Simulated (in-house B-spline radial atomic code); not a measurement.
# Rn²⁺ in a hard spherical wall

What does confinement do to Rn²⁺? The free system is solved first, then the same system inside hard walls. More than one configuration is followed.

Program: in-house B-spline radial atomic code version 1. Level of theory: scalar-relativistic (spin-free one-electron X2C) Hartree-Fock, spin-polarised, average of configuration, Fermi nucleus, basis-set limit. These are calculated values, not measurements, unless marked.

### Step 1. Starting point

* element: radon (Z = 86)
* charge: +2
* electrons: 84
* configuration: [Xe] 4f14 5d10 6s2 6p4
* Hamiltonian: scalar-relativistic (X2C)
* nucleus: Fermi, rms radius 5.691 fm

The outer shells:

[Xe] 4f14 5d10 6s2 6p4
```
[Xe] core
4f [↑↓][↑↓][↑↓][↑↓][↑↓][↑↓][↑↓]
5d [↑↓][↑↓][↑↓][↑↓][↑↓]
6s [↑↓]
6p [↑↓][↑ ][↑ ]
```

Where spins are not typed, each open shell is filled with up spins first.

Input settings:

```ini
Z = 86
electrons = 84.0
configuration = [Xe] 4f14 5d10 6s2 6p4
hamiltonian = x2c
method = hf
spin_polarised = True
nucleus = fermi
rms_radius = 5.6915
mass_number = 222
atomic_mass = 222.017576017
speed_of_light = 137.035999084
```

The reference is known from an earlier run: -23555.064886 hartree in all. Up to eight levels, counted from the top:

| orbital | occupation | energy (eV) | <r> (bohr) |
| --- | --- | --- | --- |
| 5p up | 3 | -170.89 | 0.8714 |
| 5p down | 3 | -170.41 | 0.8725 |
| 5d up | 5 | -76.936 | 1.075 |
| 5d down | 5 | -76.480 | 1.066 |
| 6s up | 1 | -49.283 | 1.856 |
| 6s down | 1 | -44.172 | 1.835 |
| 6p up | 3 | -30.379 | 2.238 |
| 6p down | 1 | -27.810 | 2.274 |

### Step 2. Wall at 5.24 bohr, configuration [Xe] 4f14 5d10 6s2 6p4

The settings differ from step 1 so:

```diff
@@ -11 +11,2 @@
 speed_of_light = 137.035999084
+wall_radius = 5.24
```

Results of the run (chosen fields of its result record, rounded):

```text
{
  "status": "converged",
  "iterations": 10,
  "energy [hartree]": {"total": -23555.0474574, "kinetic": 27938.0759263, "nuclear": -60011.4345254, "coulomb": 8941.16330287, "exact_exchange": -422.852161153},
  "orbitals [hartree, bohr; first row names the columns]": [
    ["name", "occ", "eps", "<r>"],
    ["1s up", 1.0, -3637.5311, 0.014139],
    ["1s down", 1.0, -3637.5271, 0.014139],
    ["2s up", 1.0, -669.00256, 0.062261],
    ["2s down", 1.0, -669.00131, 0.062261],
    ["2p up", 3.0, -570.88367, 0.057265],
    ["2p down", 3.0, -570.88023, 0.057266],
    ["3s up", 1.0, -167.4814, 0.16227],
    ["3s down", 1.0, -167.47818, 0.16227],
    ["3p up", 3.0, -139.20832, 0.16474],
    ["3p down", 3.0, -139.20343, 0.16475],
    ["3d up", 5.0, -110.40823, 0.15059],
    ["3d down", 5.0, -110.40653, 0.15059],
    ["4s up", 1.0, -42.031217, 0.35629],
    ["4s down", 1.0, -42.024389, 0.35631],
    ["4p up", 3.0, -32.577344, 0.37931],
    ["4p down", 3.0, -32.569156, 0.37934],
    ["4d up", 5.0, -21.614002, 0.39759],
    ["4d down", 5.0, -21.610209, 0.39754],
    ["5s up", 1.0, -9.1374589, 0.7757],
    ["5s down", 1.0, -9.1183594, 0.77642],
    ["5p up", 3.0, -6.264265, 0.87142],
    ["5p down", 3.0, -6.2461602, 0.8726],
    ["4f up", 7.0, -9.7828301, 0.40627],
    ["4f down", 7.0, -9.7799382, 0.40623],
    ["5d up", 5.0, -2.8118355, 1.0758],
    ["5d down", 5.0, -2.7948041, 1.066],
    ["6s up", 1.0, -1.8014836, 1.8545],
    ["6s down", 1.0, -1.6115355, 1.8331],
    ["6p up", 3.0, -1.1051268, 2.2071],
    ["6p down", 1.0, -1.0096895, 2.2301]
  ],
  "sum_r [bohr^k]": {"-1": 729.7619, "1": 45.99909, "2": 55.31403},
  "energy_minus_base [hartree]": 0.0174284696
}
```

Wall time 0.48 s (1 thread, shared host).

energy_minus_base is the energy less that of the reference run.

### Step 3. Wall at 2.5 bohr, configuration [Xe] 4f14 5d10 6s2 6p4

The settings differ from step 2 so:

```diff
@@ -11,2 +11,2 @@
 speed_of_light = 137.035999084
-wall_radius = 5.24
+wall_radius = 2.5
```

Result record:

```text
{
  "status": "converged",
  "iterations": 10,
  "energy [hartree]": {"total": -23549.9469491, "kinetic": 27963.6060357, "nuclear": -60107.2721392, "coulomb": 9017.98922945, "exact_exchange": -424.270075042},
  "orbitals [hartree, bohr; first row names the columns]": [
    ["name", "occ", "eps", "<r>"],
    ["1s up", 1.0, -3636.4481, 0.014139],
    ["1s down", 1.0, -3636.4369, 0.014139],
    ["2s up", 1.0, -667.96778, 0.062262],
    ["2s down", 1.0, -667.96295, 0.062262],
    ["2p up", 3.0, -569.84649, 0.057266],
    ["2p down", 3.0, -569.83617, 0.057267],
    ["3s up", 1.0, -166.48538, 0.16228],
    ["3s down", 1.0, -166.47584, 0.16228],
    ["3p up", 3.0, -138.21265, 0.16475],
    ["3p down", 3.0, -138.19909, 0.16476],
    ["3d up", 5.0, -109.4031, 0.15061],
    ["3d down", 5.0, -109.39746, 0.15061],
    ["4s up", 1.0, -41.076221, 0.35634],
    ["4s down", 1.0, -41.056163, 0.35638],
    ["4p up", 3.0, -31.624602, 0.37943],
    ["4p down", 3.0, -31.601658, 0.37953],
    ["4d up", 5.0, -20.654608, 0.39804],
    ["4d down", 5.0, -20.642602, 0.39794],
    ["5s up", 1.0, -8.3164291, 0.77775],
    ["5s down", 1.0, -8.2625339, 0.77965],
    ["5p up", 3.0, -5.4650538, 0.87781],
    ["5p down", 3.0, -5.4147186, 0.88138],
    ["4f up", 7.0, -8.8235733, 0.40736],
    ["4f down", 7.0, -8.8147877, 0.40724],
    ["5d up", 5.0, -2.0492883, 1.0759],
    ["5d down", 5.0, -2.0088264, 1.0658],
    ["6s up", 1.0, -0.95776295, 1.5],
    ["6s down", 1.0, -0.68832301, 1.4926],
    ["6p up", 3.0, 0.15491444, 1.55],
    ["6p down", 1.0, 0.29110569, 1.5471]
  ],
  "sum_r [bohr^k]": {"-1": 730.8807, "1": 42.72034, "2": 41.2105},
  "energy_minus_base [hartree]": 5.11793674
}
```

It took 0.47 s on 1 thread, shared host.

### Step 4. Wall at 5.24 bohr, configuration [Xe] 4f14 5d10 5f1 6s1 6p4

Input settings:

```ini
Z = 86
electrons = 84.0
configuration = [Xe] 4f14 5d10 5f1 6s1 6p4
hamiltonian = x2c
method = hf
spin_polarised = True
nucleus = fermi
rms_radius = 5.6915
mass_number = 222
atomic_mass = 222.017576017
speed_of_light = 137.035999084
wall_radius = 5.24
```

Result record:

```text
{
  "status": "converged",
  "iterations": 10,
  "energy [hartree]": {"total": -23553.7809058, "kinetic": 27936.1520377, "nuclear": -60002.4293507, "coulomb": 8935.10657384, "exact_exchange": -422.610166728},
  "orbitals [hartree, bohr; first row names the columns]": [
    ["name", "occ", "eps", "<r>"],
    ["1s up", 1.0, -3637.624, 0.014139],
    ["1s down", 1.0, -3637.6129, 0.014139],
    ["2s up", 1.0, -669.08357, 0.062261],
    ["2s down", 1.0, -669.07747, 0.062261],
    ["2p up", 3.0, -570.96504, 0.057265],
    ["2p down", 3.0, -570.96041, 0.057265],
    ["3s up", 1.0, -167.55757, 0.16227],
    ["3s down", 1.0, -167.54572, 0.16227],
    ["3p up", 3.0, -139.28468, 0.16474],
    ["3p down", 3.0, -139.27528, 0.16475],
    ["3d up", 5.0, -110.48464, 0.15059],
    ["3d down", 5.0, -110.48026, 0.15059],
    ["4s up", 1.0, -42.106536, 0.35628],
    ["4s down", 1.0, -42.086884, 0.35637],
    ["4p up", 3.0, -32.652422, 0.37929],
    ["4p down", 3.0, -32.638401, 0.37931],
    ["4d up", 5.0, -21.688528, 0.39757],
    ["4d down", 5.0, -21.681152, 0.39749],
    ["5s up", 1.0, -9.2099636, 0.77581],
    ["5s down", 1.0, -9.1591991, 0.7777],
    ["5p up", 3.0, -6.3385781, 0.87202],
    ["5p down", 3.0, -6.2998845, 0.86997],
    ["4f up", 7.0, -9.8582878, 0.40619],
    ["4f down", 7.0, -9.8505581, 0.40616],
    ["5d up", 5.0, -2.8953341, 1.0785],
    ["5d down", 5.0, -2.8396394, 1.0584],
    ["5f up", 1.0, -0.33135355, 2.3223],
    ["6s up", 1.0, -1.879455, 1.8374],
    ["6p up", 3.0, -1.1694103, 2.1742],
    ["6p down", 1.0, -0.94791593, 2.267]
  ],
  "sum_r [bohr^k]": {"-1": 729.6528, "1": 46.37894, "2": 57.32033},
  "energy_minus_base [hartree]": 1.28398001
}
```

Wall time 0.52 s (1 thread, shared host).

### Step 5. Wall at 2.5 bohr, configuration [Xe] 4f14 5d10 5f1 6s1 6p4

The settings differ from step 4 so:

```diff
@@ -11,2 +11,2 @@
 speed_of_light = 137.035999084
-wall_radius = 5.24
+wall_radius = 2.5
```

Result record:

```text
{
  "status": "converged",
  "iterations": 10,
  "energy [hartree]": {"total": -23548.528578, "kinetic": 27960.1626816, "nuclear": -60104.649328, "coulomb": 9020.00925643, "exact_exchange": -424.051188011},
  "orbitals [hartree, bohr; first row names the columns]": [
    ["name", "occ", "eps", "<r>"],
    ["1s up", 1.0, -3636.4575, 0.014139],
    ["1s down", 1.0, -3636.4356, 0.014139],
    ["2s up", 1.0, -667.95363, 0.062262],
    ["2s down", 1.0, -667.94083, 0.062262],
    ["2p up", 3.0, -569.83332, 0.057266],
    ["2p down", 3.0, -569.82104, 0.057266],
    ["3s up", 1.0, -166.45871, 0.16227],
    ["3s down", 1.0, -166.43316, 0.16228],
    ["3p up", 3.0, -138.18674, 0.16475],
    ["3p down", 3.0, -138.1634, 0.16475],
    ["3d up", 5.0, -109.37836, 0.15061],
    ["3d down", 5.0, -109.36503, 0.1506],
    ["4s up", 1.0, -41.049622, 0.35634],
    ["4s down", 1.0, -41.007617, 0.3565],
    ["4p up", 3.0, -31.598133, 0.37942],
    ["4p down", 3.0, -31.564586, 0.3795],
    ["4d up", 5.0, -20.628214, 0.39803],
    ["4d down", 5.0, -20.608184, 0.39789],
    ["5s up", 1.0, -8.2940557, 0.77881],
    ["5s down", 1.0, -8.1805182, 0.78205],
    ["5p up", 3.0, -5.4529296, 0.88029],
    ["5p down", 3.0, -5.354603, 0.87867],
    ["4f up", 7.0, -8.8008884, 0.40728],
    ["4f down", 7.0, -8.7795354, 0.40716],
    ["5d up", 5.0, -2.0666484, 1.0817],
    ["5d down", 5.0, -1.9461116, 1.0622],
    ["5f up", 1.0, 0.72768803, 1.3918],
    ["6s up", 1.0, -0.97990838, 1.5004],
    ["6p up", 3.0, 0.13460546, 1.5486],
    ["6p down", 1.0, 0.4391431, 1.5557]
  ],
  "sum_r [bohr^k]": {"-1": 730.8428, "1": 42.63647, "2": 40.95161},
  "energy_minus_base [hartree]": 6.53630786
}
```

Wall time 0.48 s (1 thread, shared host).

### Step 6. Wall at 5.24 bohr, configuration [Xe] 4f14 5d10 5f1 6s2 6p3

Input settings:

```ini
Z = 86
electrons = 84.0
configuration = [Xe] 4f14 5d10 5f1 6s2 6p3
hamiltonian = x2c
method = hf
spin_polarised = True
nucleus = fermi
rms_radius = 5.6915
mass_number = 222
atomic_mass = 222.017576017
speed_of_light = 137.035999084
wall_radius = 5.24
```

Result record:

```text
{
  "status": "converged",
  "iterations": 10,
  "energy [hartree]": {"total": -23554.3440942, "kinetic": 27937.3533005, "nuclear": -60008.6672405, "coulomb": 8939.85017396, "exact_exchange": -422.88032813},
  "orbitals [hartree, bohr; first row names the columns]": [
    ["name", "occ", "eps", "<r>"],
    ["1s up", 1.0, -3637.5629, 0.014139],
    ["1s down", 1.0, -3637.557, 0.014139],
    ["2s up", 1.0, -669.02632, 0.062261],
    ["2s down", 1.0, -669.02487, 0.062261],
    ["2p up", 3.0, -570.90827, 0.057265],
    ["2p down", 3.0, -570.90356, 0.057265],
    ["3s up", 1.0, -167.50011, 0.16227],
    ["3s down", 1.0, -167.49421, 0.16227],
    ["3p up", 3.0, -139.22732, 0.16474],
    ["3p down", 3.0, -139.21875, 0.16475],
    ["3d up", 5.0, -110.42753, 0.15059],
    ["3d down", 5.0, -110.42368, 0.15059],
    ["4s up", 1.0, -42.048423, 0.35629],
    ["4s down", 1.0, -42.037817, 0.35631],
    ["4p up", 3.0, -32.594455, 0.3793],
    ["4p down", 3.0, -32.581875, 0.37935],
    ["4d up", 5.0, -21.630844, 0.39757],
    ["4d down", 5.0, -21.624789, 0.39751],
    ["5s up", 1.0, -9.1513571, 0.77588],
    ["5s down", 1.0, -9.11974, 0.77654],
    ["5p up", 3.0, -6.2800876, 0.87213],
    ["5p down", 3.0, -6.2463965, 0.87245],
    ["4f up", 7.0, -9.8007107, 0.4062],
    ["4f down", 7.0, -9.7942355, 0.40617],
    ["5d up", 5.0, -2.8379672, 1.0801],
    ["5d down", 5.0, -2.7949664, 1.062],
    ["5f up", 1.0, -0.30299582, 2.3981],
    ["6s up", 1.0, -1.8388406, 1.8547],
    ["6s down", 1.0, -1.5333094, 1.8188],
    ["6p up", 3.0, -1.1435737, 2.1995]
  ],
  "sum_r [bohr^k]": {"-1": 729.73, "1": 46.13261, "2": 56.20084},
  "energy_minus_base [hartree]": 0.720791625
}
```

Wall time 0.51 s (1 thread, shared host).

### Step 7. Wall at 2.5 bohr, configuration [Xe] 4f14 5d10 5f1 6s2 6p3

The settings differ from step 6 so:

```diff
@@ -11,2 +11,2 @@
 speed_of_light = 137.035999084
-wall_radius = 5.24
+wall_radius = 2.5
```

Result record:

```text
{
  "status": "converged",
  "iterations": 10,
  "energy [hartree]": {"total": -23549.4925006, "kinetic": 27960.3385168, "nuclear": -60106.4523501, "coulomb": 9020.99927951, "exact_exchange": -424.377946824},
  "orbitals [hartree, bohr; first row names the columns]": [
    ["name", "occ", "eps", "<r>"],
    ["1s up", 1.0, -3636.4551, 0.014139],
    ["1s down", 1.0, -3636.4386, 0.014139],
    ["2s up", 1.0, -667.95116, 0.062262],
    ["2s down", 1.0, -667.94433, 0.062261],
    ["2p up", 3.0, -569.83231, 0.057265],
    ["2p down", 3.0, -569.81738, 0.057266],
    ["3s up", 1.0, -166.45299, 0.16227],
    ["3s down", 1.0, -166.43401, 0.16227],
    ["3p up", 3.0, -138.18129, 0.16475],
    ["3p down", 3.0, -138.1556, 0.16476],
    ["3d up", 5.0, -109.37313, 0.15061],
    ["3d down", 5.0, -109.35891, 0.1506],
    ["4s up", 1.0, -41.041627, 0.35633],
    ["4s down", 1.0, -41.0085, 0.35641],
    ["4p up", 3.0, -31.58996, 0.37941],
    ["4p down", 3.0, -31.552925, 0.37956],
    ["4d up", 5.0, -20.619891, 0.39802],
    ["4d down", 5.0, -20.5988, 0.39787],
    ["5s up", 1.0, -8.2820348, 0.77859],
    ["5s down", 1.0, -8.1841767, 0.7803],
    ["5p up", 3.0, -5.4393129, 0.88001],
    ["5p down", 3.0, -5.3359756, 0.88123],
    ["4f up", 7.0, -8.7923898, 0.40723],
    ["4f down", 7.0, -8.7703786, 0.40711],
    ["5d up", 5.0, -2.0514772, 1.0818],
    ["5d down", 5.0, -1.9376442, 1.0634],
    ["5f up", 1.0, 0.74135529, 1.3931],
    ["6s up", 1.0, -0.96861576, 1.5015],
    ["6s down", 1.0, -0.5285879, 1.4918],
    ["6p up", 3.0, 0.14338592, 1.5496]
  ],
  "sum_r [bohr^k]": {"-1": 730.8714, "1": 42.5887, "2": 40.77312},
  "energy_minus_base [hartree]": 5.57238518
}
```

Wall time 0.43 s (1 thread, shared host).

### Step 8. Results

| configuration | radius (bohr) | energy above the free system (eV) | highest level (eV) |
| --- | --- | --- | --- |
| [Xe] 4f14 5d10 6s2 6p4 | 5.24 | 0.474 | -27.475 (6p down) |
| [Xe] 4f14 5d10 6s2 6p4 | 2.5 | 139.27 | 7.921 (6p down) |
| [Xe] 4f14 5d10 5f1 6s1 6p4 | 5.24 | 34.939 | -9.017 (5f up) |
| [Xe] 4f14 5d10 5f1 6s1 6p4 | 2.5 | 177.86 | 19.801 (5f up) |
| [Xe] 4f14 5d10 5f1 6s2 6p3 | 5.24 | 19.614 | -8.245 (5f up) |
| [Xe] 4f14 5d10 5f1 6s2 6p3 | 2.5 | 151.63 | 20.173 (5f up) |

What this shows: For [Xe] 4f14 5d10 6s2 6p4 the energy above the free reference is 0.474 eV at 5.24 bohr and 139.27 eV at 2.5 bohr. Its highest level passes zero between 5.24 and 2.5 bohr; in smaller spheres the level is positive, pushed up by confinement, and the wall keeps the electron in. Of [Xe] 4f14 5d10 6s2 6p4 and [Xe] 4f14 5d10 5f1 6s1 6p4, the first stays lower at every radius that both share. At 2.5 bohr the lowest of all 3 is [Xe] 4f14 5d10 6s2 6p4. A hard wall is a crude model of an atom's surroundings.
